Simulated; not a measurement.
# CsH: band gap under strain

Aim: follow the gap of the published phase of CsH through these states: +2.6 % equal strain in all directions; -1.7 % strain along z alone. The table at the end shows which levels were run.

Code: an electronic-structure code. PAW datasets, plane waves. Calculated at 0 K for a non-magnetic cell.

### Step 1. The structure to begin with

The unstrained cell was relaxed with r2SCAN; in each strained cell the atoms were relaxed again with r2SCAN. Names of k-points are those of the unstrained zone, where strain can split equivalent points. First state: +2.6 % equal strain in all directions.

It is cubic, Fm-3m (No. 225); conventional cell a = 6.542 Å, 34.99 Å³ an atom. Around Cs lie 6 H at 3.27 Å; around H lie 6 Cs at 3.27 Å.

Structure file:

Space group Fm-3m (No. 225). a = 6.542 Å, b = 6.542 Å, c = 6.542 Å, α = 90.00°, β = 90.00°, γ = 90.00°
```
atom  site  symmetry       x       y       z
  Cs    4a      m-3m  0.0000  0.0000  0.0000
   H    4b      m-3m  0.5000  0.0000  0.0000
```

### Step 2. +2.6 % equal strain in all directions: PBE

input.yaml

```yaml
crystal:
  lattice:
    - [0.0, 3.2708447197, 3.2708447197]
    - [3.2708447197, 0.0, 3.2708447197]
    - [3.2708447197, 3.2708447197, 0.0]
  atoms:
    - { symbol: Cs, position: [0.0, 0.0, 0.0] }
    - { symbol: H, position: [0.5, 0.5, 0.5] }
kpoints:
  mp_grid: { grid: [8, 8, 8] }
  band_path:
    path:
      - [0.0, 0.0, 0.0]
      - [0.5, 0.0, 0.5]
      - [0.625, 0.25, 0.625]
      - [0.375, 0.375, 0.75]
      - [0.5, 0.5, 0.5]
      - [0.5, 0.25, 0.75]
      - [0.0, 0.0, 0.5]
    npoints: 1
hamiltonian:
  xc: pbe
scf:
  occupations: { method: fermi_dirac, width: 0.02 }
  n_extra_bands: 4
output:
  forces: true
  stress: true
  eigenvalues: true
```

Command:

```bash
> dft run input.yaml --threads 4 --pin off --max-ram 3686MiB --backend cpu --events-out ev --progress --plain --runs-dir out
```

Further steps of the session: +2.6 % equal strain in all directions: r2SCAN; +2.6 % equal strain in all directions: HSE06; -1.7 % strain along z alone: PBE; -1.7 % strain along z alone: r2SCAN; -1.7 % strain along z alone: HSE06.

What does the calculation give?

**Answer**, as computed:

Least gap in eV (negative: overlap):

| state | PBE | r2SCAN | HSE06 |
| --- | --- | --- | --- |
| +2.6 % equal strain in all directions | 2.40 | 2.75 | 3.32 |
| -1.7 % strain along z alone | 2.31 | 2.66 | 3.24 |

In words: Where both were run, the HSE06 gap lies +0.92 to +0.93 eV from PBE's, each on its own k points. In PBE the gap is least under -1.7 % strain along z alone (2.31 eV) and largest under +2.6 % equal strain in all directions (2.40 eV). Spin-orbit coupling is left out of the table, though the cell holds Cs (Z = 55).

Wall time of the runs with 2 atoms in the input: PBE single point (2 runs), 1 to 1.4 s each; r2SCAN single point (2 runs), 2.6 to 3.9 s each; HSE06 single point (2 runs), 52 to 65 s each. They ran on 4 threads of Arm Neoverse N1. The times give a sense of scale, and aren't a controlled comparison. The hosts were shared, so the times are rough. The program was a development build.
